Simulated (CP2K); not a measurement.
**C2H3BFN (SMILES FB1C=NC1) at GFN2-xTB**

Aim: the vertical ionisation energy of C2H3BFN at GFN2-xTB, from 2 runs. 

The calculation is run with CP2K 2026.2.

3 further runs of the same task are left out: 1 that didn't finish, 2 set aside as unsound or not needed. Runs told in other sessions of the task aren't counted.

### Step 1. The system as given

The species is C2H3BFN (8 atoms), meant as a singlet with charge 0. As SMILES, `FB1C=NC1`. The shape is that of a PBE0-D4/def2-TZVP optimisation.

Bond lengths: F1–B2 1.312 Å, B2–C3 1.553 Å, C3–N4 1.291 Å, B2–C5 1.580 Å, N4–C5 1.510 Å, C3–H6 1.087 Å, C5–H7 1.093 Å, C5–H8 1.090 Å. Some angles: F1–B2–C3 135.6°, F1–B2–C5 135.3°, C3–B2–C5 86.1°, B2–C3–N4 90.7°, C3–N4–C5 99.2°, B2–C5–N4 82.2°, B2–C3–H6 145.8°, N4–C3–H6 122.6°, B2–C5–H7 120.5°, B2–C5–H8 118.9°.

### Step 2. The energy at GFN2-xTB

Contents of qs.inp:

```
&GLOBAL
    PROJECT qs
    RUN_TYPE ENERGY
    PRINT_LEVEL MEDIUM
&END

&FORCE_EVAL
    METHOD Quickstep
    &DFT
        # Quickstep
        &QS
            METHOD XTB
            EPS_DEFAULT 1.0E-10
            &XTB
                GFN_TYPE TBLITE
                &TBLITE
                    METHOD GFN2
                &END
                CHECK_ATOMIC_CHARGES F
            &END
        &END
        # no periodic images
        &POISSON
            PERIODIC NONE
            POISSON_SOLVER ANALYTIC
        &END
        # self-consistent field
        &SCF
            SCF_GUESS ATOMIC
            EPS_SCF 1.0E-07
            MAX_SCF 150
            ADDED_MOS 4
            &DIAGONALIZATION
                ALGORITHM STANDARD
            &END
            &MIXING
                METHOD DIRECT_P_MIXING
                ALPHA 0.4
            &END
            &SMEAR ON
                METHOD FERMI_DIRAC
                ELECTRONIC_TEMPERATURE [K] 300
            &END
        &END
        &PRINT
            &MOMENTS
                PERIODIC F
                REFERENCE COM
                MAX_MOMENT 1
            &END
            &MO ON
                ENERGIES T
                OCCUPATION_NUMBERS T
                NDIGITS 6
                &EACH
                    QS_SCF 0
                &END
                ADD_LAST NUMERIC
            &END
            &HIRSHFELD OFF
            &END
        &END
    &END
    # structure
    &SUBSYS
        &CELL
            ABC 14 15.6 15.1
            PERIODIC NONE
        &END
        &COORD
            F      0.213200    -1.007300     1.918400
            B     -0.024100    -0.304800     0.836200
            C      0.319000     1.128500     0.345800
            N      0.303900     0.728600    -0.881200
            C     -0.301700    -0.640600    -0.682300
            H      0.656500     2.120900     0.633900
            H      0.257100    -1.432700    -1.186200
            H     -1.331600    -0.649700    -1.040300
        &END
        &TOPOLOGY
            &CENTER_COORDINATES
            &END
        &END
    &END
&END
```

Launch:

```bash
$ OMP_NUM_THREADS=1 cp2k.psmp -i qs.inp > qs.out 2>&1
```

Standard output:

```text
CP2K| version string:                                       CP2K version 2026.2
[...]
 GLOBAL| Method name                                                        CP2K
[...]
 GLOBAL| Run type                                                         ENERGY
[...]
                             - Atoms:                                          8
[...]
                             - Spherical basis functions:                     23
[...]
 Number of electrons:                                                         26
[...]
  *** SCF run converged in    18 steps ***
[...]
  Fermi energy:                                                -0.33522668305412
[...]
 TB_DIPOLE| Moment [Debye]         -0.61215220       0.07092694       0.04488437
 TB_DIPOLE| Derivative [a.u.]       0.00000000       0.00000000       0.00000000
[...]
 ENERGY| Total FORCE_EVAL ( QS ) energy [hartree]            -14.654261152071422
[...]
```

Run time: 0.22 s. Hardware: 1 thread of Arm Neoverse V2, shared host.

### Step 3. The doublet cation, same level

Contents of qs.inp:

```
&GLOBAL
    PROJECT qs
    RUN_TYPE ENERGY
    PRINT_LEVEL MEDIUM
&END GLOBAL

&FORCE_EVAL
    METHOD QUICKSTEP
    &DFT
        CHARGE 1
        MULTIPLICITY 2
        UKS T
        &QS
            METHOD XTB
            EPS_DEFAULT 1.0E-10
            &XTB
                GFN_TYPE TBLITE
                &TBLITE
                    METHOD GFN2
                &END TBLITE
                CHECK_ATOMIC_CHARGES F
            &END XTB
        &END QS
        &POISSON
            PERIODIC NONE
            POISSON_SOLVER ANALYTIC
        &END POISSON
        &SCF
            SCF_GUESS ATOMIC
            EPS_SCF 1.0E-07
            MAX_SCF 150
            ADDED_MOS 4
            &DIAGONALIZATION
                ALGORITHM STANDARD
            &END DIAGONALIZATION
            &MIXING
                METHOD DIRECT_P_MIXING
                ALPHA 0.4
            &END MIXING
            &SMEAR ON
                METHOD FERMI_DIRAC
                ELECTRONIC_TEMPERATURE [K] 300
                FIXED_MAGNETIC_MOMENT 1.0
            &END SMEAR
        &END SCF
        &PRINT
            &MOMENTS
                PERIODIC F
                REFERENCE COM
                MAX_MOMENT 1
            &END MOMENTS
            &MO ON
                ENERGIES T
                OCCUPATION_NUMBERS T
                NDIGITS 6
                &EACH
                    QS_SCF 0
                &END EACH
                ADD_LAST NUMERIC
            &END MO
            &HIRSHFELD OFF
            &END HIRSHFELD
        &END PRINT
    &END DFT
    &SUBSYS
        &CELL
            ABC [angstrom] 14 15.6 15.1
            PERIODIC NONE
        &END CELL
        &COORD
            F      0.213200    -1.007300     1.918400
            B     -0.024100    -0.304800     0.836200
            C      0.319000     1.128500     0.345800
            N      0.303900     0.728600    -0.881200
            C     -0.301700    -0.640600    -0.682300
            H      0.656500     2.120900     0.633900
            H      0.257100    -1.432700    -1.186200
            H     -1.331600    -0.649700    -1.040300
        &END COORD
        &TOPOLOGY
            &CENTER_COORDINATES
            &END CENTER_COORDINATES
        &END TOPOLOGY
    &END SUBSYS
&END FORCE_EVAL
```

Launch:

```bash
$ OMP_NUM_THREADS=1 cp2k.psmp -i qs.inp -o qs.out
```

Standard output:

```text
CP2K| version string:                                       CP2K version 2026.2
[...]
 GLOBAL| Method name                                                        CP2K
[...]
 GLOBAL| Run type                                                         ENERGY
[...]
                             - Atoms:                                          8
[...]
                             - Spherical basis functions:                     23
[...]
 Number of electrons:                                                         13
[...]
  *** SCF run converged in    27 steps ***
[...]
  Fermi energy:                                                -0.65012981419511
[...]
 TB_DIPOLE| Moment [Debye]         -0.54912156       1.35912814      -2.03863524
 TB_DIPOLE| Derivative [a.u.]       0.00000000       0.00000000       0.00000000
[...]
 ENERGY| Total FORCE_EVAL ( QS ) energy [hartree]            -14.123211911812168
[...]
```

Wall time 0.26 s (1 thread of Arm Neoverse V2, shared host).

### Step 4. Results

At GFN2-xTB:

| quantity | value |
| --- | --- |
| singlet C2H3BFN: total energy | -14.65426 Eh |
| singlet C2H3BFN: dipole moment (from atomic charges alone) | 0.62 D |
| singlet C2H3BFN: HOMO energy | -10.57 eV |
| singlet C2H3BFN: LUMO energy | -8.23 eV |
| singlet C2H3BFN: HOMO–LUMO gap | 2.34 eV |
| singlet C2H3BFN: dispersion energy | -8.91 kJ/mol |
| doublet cation: total energy | -14.12321 Eh |
| doublet cation: HOMO energy (highest over α and β) | -18.55 eV |
| doublet cation: LUMO energy (lowest over α and β) | -18.28 eV |
| doublet cation: dispersion energy | -7.23 kJ/mol |
| vertical ionisation energy (to the doublet cation) | 14.451 eV |

What this shows: Removing an electron at fixed nuclei costs 14.45 eV (1394 kJ/mol). No empirical shift is applied, and without it xTB methods put this difference several eV too high. The dipole (singlet C2H3BFN) comes from point charges on the atoms alone, without atomic dipoles, so it is partial.
